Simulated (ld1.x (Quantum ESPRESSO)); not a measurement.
# Rh: generating and testing a PAW potential

Task: generate the file, and judge it by its errors in other configurations, its logarithmic derivatives, its ghosts and its cutoff.

The numbers are computed with ld1.x (Quantum ESPRESSO) 7.5 (PBE, scalar-relativistic, spin-unpolarised reference atom).

## Step 1: The design

The settings as typed:

```json
{
 "element": "rhodium (Rh, Z = 45)",
 "type": "PAW",
 "frozen core": "[Kr]",
 "valence charge": "9",
 "reference configuration": "4d6 5s0 5p0 (charge +3)",
 "partial waves": "5s (bound, empty): rcut 1.80, rcutus 2.50 bohr; 5s channel at -1.3 Ry: rcut 1.80, rcutus 2.50 bohr; 5p (bound, empty): rcut 1.80, rcutus 2.15 bohr; 5p channel at -0.55 Ry: rcut 1.80, rcutus 2.15 bohr; 4d (bound): rcut 1.40, rcutus 1.55 bohr; 4d channel at -0.85 Ry: rcut 1.40, rcutus 1.55 bohr",
 "local potential": "all-electron potential smoothed inside 1.65 bohr (lloc = -1)",
 "core correction": "Bessel-smoothed model core, default radius (core density twice the valence density)",
 "augmentation charge": "PSQ, inside the norm-conserving radii"
}
```

An earlier all-electron run gives the scale for the radii.

All-electron outer shells of the reference configuration (PBE, scalar-relativistic, ld1.x):

```json
{"shell": "4p", "level (eV)": "-86.07", "outermost node (bohr)": "0.47", "outermost maximum (bohr)": "0.94"}
{"shell": "4d", "level (eV)": "-39.51", "outermost node (bohr)": "0.46", "outermost maximum (bohr)": "1.11"}
{"shell": "5s", "level (eV)": "-29.68", "outermost node (bohr)": "1.16", "outermost maximum (bohr)": "2.24"}
{"shell": "5p", "level (eV)": "-22.63", "outermost node (bohr)": "1.29", "outermost maximum (bohr)": "2.60"}
{"shell": "4f", "level (eV)": "-9.78", "outermost node (bohr)": "–", "outermost maximum (bohr)": "3.55"}
```

## Step 2: Generation

Input file Rh.in:

```
 &input
   title='Rh', zed=45., rel=1, dft='PBE', iswitch=3,
   config='[Kr] 4d6 5s0 5p0',
   nld=3, rlderiv=2.70, eminld=-5.0, emaxld=5.0, deld=0.02
 /
 &inputp
   pseudotype=3, lpaw=.true., tm=.true., lloc=-1, rcloc=1.65,
   nlcc=.true., new_core_ps=.true.,
   which_augfun='PSQ', rmatch_augfun_nc=.true.,
   file_pseudopw='Rh.UPF', file_wfcaegen='ae.wfc', file_wfcncgen='nc.wfc', file_beta='beta', file_chi='chi', file_wfcusgen='us.wfc'
 /
6
5S  1  0   0.00   0.00  1.80  2.50  0.0
5S  1  0   0.00  -1.30  1.80  2.50  0.0
5P  2  1   0.00   0.00  1.80  2.15  0.0
5P  2  1   0.00  -0.55  1.80  2.15  0.0
4D  3  2   6.00   0.00  1.40  1.55  0.0
4D  3  2   0.00  -0.85  1.40  1.55  0.0
 &test
   configts(1)='4d6 5s0 5p0'
 /
```

Launch:

```console
ld1.x < Rh.in > Rh.out
```

The output, Rh.out (without the banner and most projector matrices):

```text
     Program LD1 v.7.5
     --------------------------- All-electron run ----------------------------

     Rh
     scalar relativistic calculation

     atomic number is 45.00
     dft =PBE   lsd =0 sic =0 latt =0  beta=0.20 tr2=1.0E-14
     Exchange-correlation= PBE
                           (   1   4   3   4   0   0   0)
     mesh =1233 r(mesh) =  98.82371 a.u. xmin = -7.00 dx = 0.01250
     1 Ry =  13.60569312 eV, c = 137.03599908

     n l     nl                  e(Ry)          e(Ha)          e(eV)
     1 0     1S 1( 2.00)     -1696.0419      -848.0210    -23075.8260
     2 0     2S 1( 2.00)      -248.2161      -124.1081     -3377.1521
     2 1     2P 1( 6.00)      -222.7293      -111.3647     -3030.3870
     3 0     3S 1( 2.00)       -46.5795       -23.2898      -633.7465
     3 1     3P 1( 6.00)       -38.2008       -19.1004      -519.7486
     4 0     4S 1( 2.00)        -8.7124        -4.3562      -118.5378
     4 1     4P 1( 6.00)        -6.3263        -3.1631       -86.0737
     3 2     3D 1(10.00)       -24.8079       -12.4039      -337.5286
     4 2     4D 1( 6.00)        -2.9040        -1.4520       -39.5112
     5 0     5S 1( 0.00)        -2.1818        -1.0909       -29.6848
     5 1     5P 1( 0.00)        -1.6633        -0.8317       -22.6309

     final scf error:  4.0E-15 reached in  28 iterations

     Etot =   -9563.865762 Ry,   -4781.932881 Ha, -130123.022630 eV

     Ekin =    9905.272101 Ry,    4952.636050 Ha,  134768.092505 eV
     Encl =  -22973.606246 Ry,  -11486.803123 Ha, -312571.836511 eV
     Eh   =    3779.227466 Ry,    1889.613733 Ha,   51419.009140 eV
     Exc  =    -274.759083 Ry,    -137.379541 Ha,   -3738.287764 eV

     normalization and overlap integrals

     s(1S/1S) =  1.000000  <r> =   0.0326  <r2> =    0.0014  r(max) =   0.0211
     s(2S/2S) =  1.000000  <r> =   0.1419  <r2> =    0.0237  r(max) =   0.1201
     s(2P/2P) =  1.000000  <r> =   0.1237  <r2> =    0.0187  r(max) =   0.0959
     s(3S/3S) =  1.000000  <r> =   0.3906  <r2> =    0.1746  r(max) =   0.3520
     s(3P/3P) =  1.000000  <r> =   0.3904  <r2> =    0.1771  r(max) =   0.3433
     s(4S/4S) =  1.000000  <r> =   0.9727  <r2> =    1.0704  r(max) =   0.8766
     s(4P/4P) =  1.000000  <r> =   1.0641  <r2> =    1.2932  r(max) =   0.9449
     s(3D/3D) =  1.000000  <r> =   0.3703  <r2> =    0.1639  r(max) =   0.2918
     s(4D/4D) =  1.000000  <r> =   1.3683  <r2> =    2.2073  r(max) =   1.1116
     s(5S/5S) =  1.000000  <r> =   2.4602  <r2> =    6.7710  r(max) =   2.2386
     s(5P/5P) =  1.000000  <r> =   2.8593  <r2> =    9.1549  r(max) =   2.6008

     ------------------------ End of All-electron run ------------------------

     --------------------- Generating PAW atomic setup --------------------

      Generating local potential from pseudized AE potential:
      Matching radius rcloc =   1.6500

      Local pseudo, rcloc= 1.638 Estimated cut-off energy=     8.74 Ry

      Computing core charge for nlcc:

       r > 1.03 : true rho core
      Core charge pseudized with two Bessel functions
      Integrated core pseudo-charge :  11.48
      Wfc-us  5S rcutus= 2.505  Estimated cut-off energy=     7.49 Ry
      Wfc-us  5S rcutus= 2.505  Estimated cut-off energy=     9.20 Ry
      Wfc-us  5P rcutus= 2.156  Estimated cut-off energy=    15.12 Ry
      Wfc-us  5P rcutus= 2.156  Estimated cut-off energy=    16.45 Ry
      Wfc-us  4D rcutus= 1.558  Estimated cut-off energy=    47.63 Ry
      Wfc-us  4D rcutus= 1.558  Estimated cut-off energy=    59.89 Ry

     Required augmentation: PSQ   radius:    2.500000

     Q pseudized with Bessel functions
     Expected ecutrho=     211.4141 due to l1=  2   l2=  2

     Estimated PAW energy = -304.262335 Ryd

     The PAW screened D coefficients
     3.01276     2.38219     0.00000     0.00000     0.00000     0.00000
     2.38219     1.89022     0.00000     0.00000     0.00000     0.00000
     0.00000     0.00000     0.24283     0.35421     0.00000     0.00000
     0.00000     0.00000     0.35421     0.49418     0.00000     0.00000
     0.00000     0.00000     0.00000     0.00000    -1.00056    -0.68669
     0.00000     0.00000     0.00000     0.00000    -0.68669    -0.46385

     The PAW descreened D coefficients (US)
     1.58085     1.18439     0.00000     0.00000     0.00000     0.00000
     1.18439     0.88996     0.00000     0.00000     0.00000     0.00000
     0.00000     0.00000     1.23678     1.36347     0.00000     0.00000
     0.00000     0.00000     1.36347     1.49965     0.00000     0.00000
     0.00000     0.00000     0.00000     0.00000     0.28189     0.26782
     0.00000     0.00000     0.00000     0.00000     0.26782     0.25427

     ------------------- End of pseudopotential generation -------------------

     [... the all-electron block is printed once more ...]


     Computing logarithmic derivative in   2.68346

       Warning: n=2, l=1 expected 0 nodes, found 1
       Setting wfc to zero for this iteration
       (This warning will only be printed once per wavefunction)

       Zero norm: self consistency problem; state:  3 (l=  1, j=0.0)
     Computing logarithmic derivative in   2.68346
     Computing the partial wave expansion
     R is outside the sphere for l=    0 j= 0.00
     R is outside the sphere for l=    0 j= 0.00
     R is outside the sphere for l=    1 j= 0.00
     R is outside the sphere for l=    1 j= 0.00
     R is outside the sphere for l=    2 j= 0.00
     R is outside the sphere for l=    2 j= 0.00

     ---------------------- Testing the pseudopotential ----------------------

     Rh
     scalar relativistic calculation

     atomic number is 45.00   valence charge is  9.00
     dft = SLA  PW   PBX  PBC   lsd =0 sic =0 latt =0  beta=0.20 tr2=1.0E-14
     mesh =1233 r(mesh) =  98.82371 xmin = -7.00 dx = 0.01250

     n l     nl             e AE (Ry)        e PS (Ry)    De AE-PS (Ry)
     3 2     4D   1( 6.00)       -2.90402       -2.90403        0.00001
     1 0     5S   1( 0.00)       -2.18179       -2.18180        0.00000
     2 1     5P   1( 0.00)       -1.66334       -1.66334        0.00000

     eps = 4.1E-15  iter =  3

     Etot =   -9563.865762 Ry,   -4781.932881 Ha, -130123.022630 eV
     Etotps =  -304.262377 Ry,    -152.131189 Ha,   -4139.700531 eV

     Ekin =      90.398793 Ry,      45.199397 Ha,    1229.938240 eV
     Encl =    -143.713544 Ry,     -71.856772 Ha,   -1955.322375 eV
     Ehrt =      23.811433 Ry,      11.905717 Ha,     323.971053 eV
     Ecxc =    -274.759060 Ry,    -137.379530 Ha,   -3738.287449 eV
     (Ecc =     -19.726073 Ry,      -9.863037 Ha,    -268.386902 eV)

     ---------------------- End of pseudopotential test ----------------------
```

It took 2.8 s on 1 thread of Neoverse-V2, shared host. This counts the later configuration tests of the new file too.

All-electron and pseudo partial waves u(r) = r·R(r), from the program's wave files:

```tsv
r (bohr)	4d AE	4d PS	5s AE	5s PS
0.125	-0.2805	0.0056	-0.1226	0.0631
0.250	-0.4565	0.0423	0.2243	0.1260
0.375	-0.2454	0.1299	0.1597	0.1884
0.500	0.1065	0.2699	-0.1100	0.2500
0.625	0.4334	0.4447	-0.3192	0.3104
0.750	0.6761	0.6241	-0.3904	0.3693
0.875	0.8279	0.7755	-0.3406	0.4262
1.000	0.9025	0.8750	-0.2129	0.4806
1.125	0.9199	0.9145	-0.0484	0.5319
1.250	0.8984	0.9015	0.1233	0.5795
1.375	0.8526	0.8548	0.2836	0.6228
1.500	0.7928	0.7929	0.4225	0.6611
1.625	0.7261	0.7261	0.5358	0.6937
1.750	0.6575	0.6575	0.6228	0.7201
1.875	0.5900	0.5900	0.6850	0.7397
2.000	0.5255	0.5255	0.7249	0.7519
2.125	0.4653	0.4653	0.7455	0.7565
2.250	0.4099	0.4099	0.7500	0.7531
2.375	0.3596	0.3596	0.7413	0.7417
2.500	0.3142	0.3142	0.7223	0.7223
2.625	0.2737	0.2737	0.6954	0.6954
2.750	0.2376	0.2376	0.6625	0.6625
2.875	0.2057	0.2057	0.6255	0.6255
3.000	0.1776	0.1776	0.5859	0.5859
3.125	0.1530	0.1530	0.5450	0.5450
3.250	0.1314	0.1314	0.5037	0.5037
```

## Step 3: Configuration tests

Input file Rh.test.in:

```
 &input
   title='Rh', zed=45., rel=1, dft='PBE', iswitch=2,
   config='[Kr] 4d6 5s0 5p0'
 /
 &test
   file_pseudo='Rh.UPF', nconf=8,
   configts(1)='4d6 5s0 5p0',
   configts(2)='4d8 5s1 5p0',
   configts(3)='4d8 5s0 5p0',
   configts(4)='4d7 5s0 5p0',
   configts(5)='4d8 5s0 5p1',
   configts(6)='4d8 5s0.5 5p0',
   configts(7)='4d5 5s0 5p0',
   configts(8)='4d9 5s0 5p0'
 /
```

Launch:

```console
ld1.x < Rh.test.in > Rh.test.out
```

Rh.test.out, the pseudopotential blocks, each with the warnings that came before it:

```text
     Warning: n=2, l=1 expected 0 nodes, found 1
     ---------------------- Testing the pseudopotential ----------------------

     Rh
     scalar relativistic calculation

     atomic number is 45.00   valence charge is  9.00
     dft =SLA  PW   PBX  PBC   lsd =0 sic =0 latt =0  beta=0.20 tr2=1.0E-14
     mesh =1233 r(mesh) =  98.82371 xmin = -7.00 dx = 0.01250

     n l     nl             e AE (Ry)        e PS (Ry)    De AE-PS (Ry)
     3 2     4D   1( 6.00)       -2.90402       -2.90403        0.00001
     1 0     5S   1( 0.00)       -2.18179       -2.18180        0.00000
     2 1     5P   1( 0.00)       -1.66334       -1.66334        0.00000

     eps = 4.1E-15  iter =  3

     Etot =   -9563.865762 Ry,   -4781.932881 Ha, -130123.022630 eV
     Etotps =  -304.262377 Ry,    -152.131189 Ha,   -4139.700531 eV

     Ekin =      90.398793 Ry,      45.199397 Ha,    1229.938240 eV
     Encl =    -143.713544 Ry,     -71.856772 Ha,   -1955.322375 eV
     Ehrt =      23.811433 Ry,      11.905717 Ha,     323.971053 eV
     Ecxc =    -274.759060 Ry,    -137.379530 Ha,   -3738.287449 eV
     (Ecc =     -19.726073 Ry,      -9.863037 Ha,    -268.386902 eV)

     ---------------------- End of pseudopotential test ----------------------

     ---------------------- Testing the pseudopotential ----------------------

     Rh
     [...]
     n l     nl             e AE (Ry)        e PS (Ry)    De AE-PS (Ry)
     3 2     4D   1( 8.00)       -0.43659       -0.42510       -0.01148  !
     1 0     5S   1( 1.00)       -0.31604       -0.31912        0.00307
     2 1     5P   1( 0.00)       -0.06254       -0.06254        0.00000

     eps = 5.6E-15  iter = 10

     Etot =   -9568.237171 Ry,   -4784.118586 Ha, -130182.498677 eV
     Etotps =  -308.610572 Ry,    -154.305286 Ha,   -4198.860731 eV
     dEtot_ae =      -4.371409 Ry
     dEtot_ps =      -4.348194 Ry,   Delta E=      -0.023214 Ry

     [...]
     ---------------------- End of pseudopotential test ----------------------

     ---------------------- Testing the pseudopotential ----------------------

     Rh
     [...]
     n l     nl             e AE (Ry)        e PS (Ry)    De AE-PS (Ry)
     3 2     4D   1( 8.00)       -0.99835       -0.98244       -0.01591  !
     1 0     5S   1( 0.00)       -0.79233       -0.79418        0.00186
     2 1     5P   1( 0.00)       -0.45522       -0.45522        0.00000

     eps = 7.6E-16  iter =  9

     Etot =   -9567.688836 Ry,   -4783.844418 Ha, -130175.038199 eV
     Etotps =  -308.059510 Ry,    -154.029755 Ha,   -4191.363162 eV
     dEtot_ae =      -3.823074 Ry
     dEtot_ps =      -3.797133 Ry,   Delta E=      -0.025940 Ry

     [...]
     ---------------------- End of pseudopotential test ----------------------

     ---------------------- Testing the pseudopotential ----------------------

     Rh
     [...]
     n l     nl             e AE (Ry)        e PS (Ry)    De AE-PS (Ry)
     3 2     4D   1( 7.00)       -1.89203       -1.87633       -0.01570  !
     1 0     5S   1( 0.00)       -1.44603       -1.44426       -0.00176
     2 1     5P   1( 0.00)       -1.01309       -1.01309        0.00000

     eps = 3.2E-16  iter =  7

     Etot =   -9566.254826 Ry,   -4783.127413 Ha, -130155.527503 eV
     Etotps =  -306.642362 Ry,    -153.321181 Ha,   -4172.081869 eV
     dEtot_ae =      -2.389064 Ry
     dEtot_ps =      -2.379984 Ry,   Delta E=      -0.009080 Ry

     [...]
     ---------------------- End of pseudopotential test ----------------------

     BEWARE! Errors in PS-KS equations
     ---------------------- Testing the pseudopotential ----------------------

     Rh
     [...]
     n l     nl             e AE (Ry)        e PS (Ry)    De AE-PS (Ry)
     3 2     4D   1( 8.00)       -0.56190       -0.98244        0.42054  !
     1 0     5S   1( 0.00)       -0.40213       -0.52277        0.12064  !
     2 1     5P   1( 1.00)       -0.12566       -0.12566        0.00000

     eps = 3.0E-15  iter = 30

     Etot =   -9567.972325 Ry,   -4783.986162 Ha, -130178.895262 eV
     Etotps =  -308.185173 Ry,    -154.092587 Ha,   -4193.072892 eV
     dEtot_ae =      -4.106563 Ry
     dEtot_ps =      -3.922796 Ry,   Delta E=      -0.183767 Ry

     [...]
     ---------------------- End of pseudopotential test ----------------------

     ---------------------- Testing the pseudopotential ----------------------

     Rh
     [...]
     n l     nl             e AE (Ry)        e PS (Ry)    De AE-PS (Ry)
     3 2     4D   1( 8.00)       -0.70578       -0.69232       -0.01346  !
     1 0     5S   1( 0.50)       -0.54557       -0.54828        0.00270
     2 1     5P   1( 0.00)       -0.24778       -0.24778        0.00000

     eps = 4.9E-15  iter =  9

     Etot =   -9568.022625 Ry,   -4784.011312 Ha, -130179.579625 eV
     Etotps =  -308.394513 Ry,    -154.197257 Ha,   -4195.921108 eV
     dEtot_ae =      -4.156862 Ry
     dEtot_ps =      -4.132136 Ry,   Delta E=      -0.024726 Ry

     [...]
     ---------------------- End of pseudopotential test ----------------------

     ---------------------- Testing the pseudopotential ----------------------

     Rh
     [...]
     n l     nl             e AE (Ry)        e PS (Ry)    De AE-PS (Ry)
     3 2     4D   1( 5.00)       -4.01245       -4.04609        0.03364  !
     1 0     5S   1( 0.00)       -2.98604       -2.99518        0.00914  !
     2 1     5P   1( 0.00)       -2.38906       -2.39593        0.00686  !

     eps = 4.8E-16  iter =  7

     Etot =   -9560.415259 Ry,   -4780.207630 Ha, -130076.076148 eV
     Etotps =  -300.796233 Ry,    -150.398117 Ha,   -4092.541245 eV
     dEtot_ae =       3.450503 Ry
     dEtot_ps =       3.466144 Ry,   Delta E=      -0.015641 Ry

     [...]
     ---------------------- End of pseudopotential test ----------------------

     ---------------------- Testing the pseudopotential ----------------------

     Rh
     [...]
     n l     nl             e AE (Ry)        e PS (Ry)    De AE-PS (Ry)
     3 2     4D   1( 9.00)       -0.26411       -0.25810       -0.00601  !
     1 0     5S   1( 0.00)       -0.24695       -0.25404        0.00709  !
     2 1     5P   1( 0.00)       -0.03033       -0.03033        0.00000

     eps = 4.6E-15  iter = 11

     Etot =   -9568.304006 Ry,   -4784.152003 Ha, -130183.408011 eV
     Etotps =  -308.663197 Ry,    -154.331598 Ha,   -4199.576733 eV
     dEtot_ae =      -4.438244 Ry
     dEtot_ps =      -4.400820 Ry,   Delta E=      -0.037424 Ry

     [...]
     ---------------------- End of pseudopotential test ----------------------
```

1 test gave no usable energy difference (4d8 5s0 5p1).

The tests as a table, with energies relative to 4d6 5s0 5p0. The frozen-core shift comes from a second all-electron run, not shown, with the core orbitals held at their reference shape; it is that run's ΔE less the relaxed one.

| valence configuration | charge | ΔE all-electron (eV) | error AE − PS (meV) | frozen-core shift (meV) |
| --- | --- | --- | --- | --- |
| 4d8 5s1 5p0 | 0 | -59.476 | -316 | +327 |
| 4d8 5s0 5p0 | +1 | -52.016 | -353 | +359 |
| 4d7 5s0 5p0 | +2 | -32.505 | -124 | +127 |
| 4d8 5s0.5 5p0 | +0.5 | -56.557 | -336 | +345 |
| 4d5 5s0 5p0 | +4 | 46.946 | -213 | +210 |
| 4d9 5s0 5p0 | 0 | -60.385 | -509 | +517 |

## Step 4: Logarithmic derivatives

Taken from the files of the generation run. The phase is arctan(r·u′/u) with u = r·R, unwrapped, with energies in Ry. A pole is an energy at which the radial function vanishes at the test radius. The pseudo phase is shifted by a multiple of π to meet the all-electron one at the reference energy. Levels narrower than the energy grid can be missing from the poles. The last column is the largest difference on the grid between −1 and +1 Ry.

| channel | radius (bohr) | reference (Ry) | poles AE | poles PS | window around the reference with phases within 0.05 rad (Ry) | largest difference near zero (rad) |
| --- | --- | --- | --- | --- | --- | --- |
| s | 2.68 | -2.18 | -0.50 | -0.50 | below 2.4 | 0.002 |
| p | 2.68 | -1.66 | 0.70 | 0.71 | below 4.2 | 0.000 |
| d | 2.68 | -2.90 | -2.73, 2.91 | -2.73, 2.92 | the whole range | 0.000 |

Phases (rad) along the scan:

```tsv
E (Ry)	s AE	s PS	d AE	d PS
-5.00	1.315	1.314	1.354	1.354
-4.48	1.275	1.275	1.328	1.328
-3.96	1.212	1.212	1.283	1.283
-3.44	1.092	1.091	1.161	1.161
-2.92	0.780	0.780	-1.185	-1.185
-2.40	-0.284	-0.284	-1.730	-1.730
-1.88	-1.159	-1.159	-1.839	-1.839
-1.36	-1.413	-1.413	-1.950	-1.950
-0.84	-1.524	-1.524	-2.143	-2.143
-0.32	-1.591	-1.591	-2.647	-2.648
0.20	-1.643	-1.644	-3.727	-3.727
0.72	-1.692	-1.693	-4.290	-4.290
1.24	-1.746	-1.749	-4.494	-4.494
1.76	-1.818	-1.829	-4.595	-4.595
2.28	-1.938	-1.974	-4.658	-4.658
2.80	-2.203	-2.372	-4.704	-4.703
3.32	-2.996	-3.599	-4.742	-4.741
3.84	-3.993	-4.290	-4.778	-4.776
4.36	-4.343	-4.497	-4.816	-4.814
4.88	-4.484	-4.593	-4.863	-4.858
```

## Step 5: Plane-wave convergence, by spherical Bessel functions

A separate test, outside the generator: the pseudo-atom's Hamiltonian at the reference potential is diagonalised in spherical Bessel functions j_l(qr) that vanish at 20 bohr, with q² up to the cutoff.

All-electron valence levels (Ry): 5s -2.1818, 5p -1.6633, 4d -2.9040. The lowest levels of each channel (Ry) by cutoff; the last column sums, over occupied levels, occupation times the distance from the level at 400 Ry. A positive value at high cutoff is not a bound level.

```tsv
cutoff (Ry)	s #1	s #2	p #1	p #2	d #1	f #1	Σ f·Δε (mRy)
8	-2.1822	-0.9729	-1.7624	-1.1963	-1.8124	-0.6806	6550.1
12	-4.2575	-2.1817	-3.8190	-1.6618	-2.1456	-0.6886	4550.8
18	-6.4456	-2.1818	-4.9148	-1.6631	-2.5323	-0.6934	2230.4
21	-6.8153	-2.1818	-5.0560	-1.6632	-2.6565	-0.6944	1485.6
30	-7.1794	-2.1818	-5.2014	-1.6633	-2.8490	-0.6956	330.2
40	-7.2659	-2.1818	-5.2220	-1.6634	-2.9017	-0.6958	14.5
45	-7.2736	-2.1818	-5.2249	-1.6634	-2.9032	-0.6958	5.3
50	-7.2785	-2.1818	-5.2258	-1.6634	-2.9034	-0.6958	4.1
55	-7.2796	-2.1818	-5.2262	-1.6634	-2.9034	-0.6958	3.8
70	-7.2800	-2.1818	-5.2265	-1.6634	-2.9039	-0.6958	1.0
90	-7.2801	-2.1818	-5.2265	-1.6634	-2.9040	-0.6958	0.4
400	-7.2801	-2.1818	-5.2265	-1.6634	-2.9041	-0.6958	0.0
```

The sum stays within 10 mRy from 45 Ry and within 1 mRy from 70 Ry. The sum leaves out empty levels, which can need more. Ghost test: ghost states, bound below the all-electron valence or empty levels of the same l: s at -99.1 eV, p at -71.1 eV.

## Step 6: Results

| quantity | value |
| --- | --- |
| cutoffs for 10 and 1 mRy, occupied levels | 45 Ry and 70 Ry |
| bound ghosts | s at -99.05 eV, p at -71.11 eV |
| largest test error (AE − PS) | -509 meV, for 4d9 5s0 5p0 (1 test unsolved) |
| largest phase difference near zero energy, channels read | 0.002 rad |
| lowest eigenvalue of the overlap (Bessel basis) | 0.282 (s) |
| density cutoff estimated by the generator | 211 Ry |

What this shows: It has a bound ghost (s, p), a state that the atom doesn't have, and that rules the file out. The worst unpolarised test, 4d9 5s0 5p0, is off by 509 meV on 60.4 eV; by total energies transferability rates as poor. Freezing the core accounts for most of it. Of the tests 1 gave no usable energy difference, which is a warning in itself. The potential is of middling hardness: the looser tolerance needs 45 Ry. Near zero energy the phases of the channels with partial waves agree within 0.002 rad. All of this concerns the isolated atom, not yet a solid.
